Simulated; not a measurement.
# Nb3Pb: the cost of one run

Method: DFT PBE, scalar-relativistic, plane waves, PAW.

## 1. The structure to begin with

It takes space group Pm-3m (No. 221, cubic). Conventional cell: a = 4.207 Å, b = 4.207 Å, c = 4.207 Å, α = 90.00°, β = 90.00°, γ = 90.00°. Nb (site symmetry 4/mmm) is surrounded by 8 Nb at 2.97 Å and 4 Pb at 2.97 Å. Around Pb (site symmetry m-3m) lie 12 Nb at 2.97 Å.

Structure file:

```cif
data_structure
_symmetry_space_group_name_H-M 'P 1'
_symmetry_Int_Tables_number 1
_cell_length_a 4.2070
_cell_length_b 4.2070
_cell_length_c 4.2070
_cell_angle_alpha 90.000
_cell_angle_beta 90.000
_cell_angle_gamma 90.000
_cell_volume 74.46
loop_
_atom_site_label
_atom_site_type_symbol
_atom_site_fract_x
_atom_site_fract_y
_atom_site_fract_z
_atom_site_occupancy
Nb1 Nb 0.00000 0.50000 0.50000 1
Nb2 Nb 0.50000 0.00000 0.50000 1
Nb3 Nb 0.50000 0.50000 0.00000 1
Pb1 Pb 0.00000 0.00000 0.00000 1
```

This is candidate A: Cu3Au (L1_2) type (Pm-3m, No. 221).

(A quick probe on a coarse mesh, which set the mesh and smearing, is not shown.)

## 3. Coarse relaxation (candidate A)

input.yaml reads:

```yaml
crystal:
  lattice:
    - [4.2070175514, 0.0, 0.0]
    - [0.0, 4.2070175514, 0.0]
    - [0.0, 0.0, 4.2070175514]
  atoms:
    - { symbol: Nb, position: [0.0, 0.5, 0.5] }
    - { symbol: Nb, position: [0.5, 0.0, 0.5] }
    - { symbol: Nb, position: [0.5, 0.5, 0.0] }
    - { symbol: Pb, position: [0.0, 0.0, 0.0] }
basis:
  ecutwfc: 420
kpoints:
  mp_grid: { grid: [4, 4, 4] }
hamiltonian:
  xc: pbe
scf:
  occupations: { method: gaussian, width: 0.1 }
  lower_state_search: "off"
output:
  forces: true
  stress: true
  eigenvalues: true
relax:
  adjacent_minimum: "off"
  f_tol: 0.04
  max_steps: 70
  cell: { stress_tol: 0.4 }
```

Command:

```bash
> dft run input.yaml --threads 1 --pin off --max-ram 2560MiB --backend cpu --events-out ev --progress --plain --runs-dir out
```

**Question.** How long does this run take on 1 thread of Arm Neoverse V1, shared host, and how much memory does it need?

About 9 s, with a peak of 0.34 GiB.
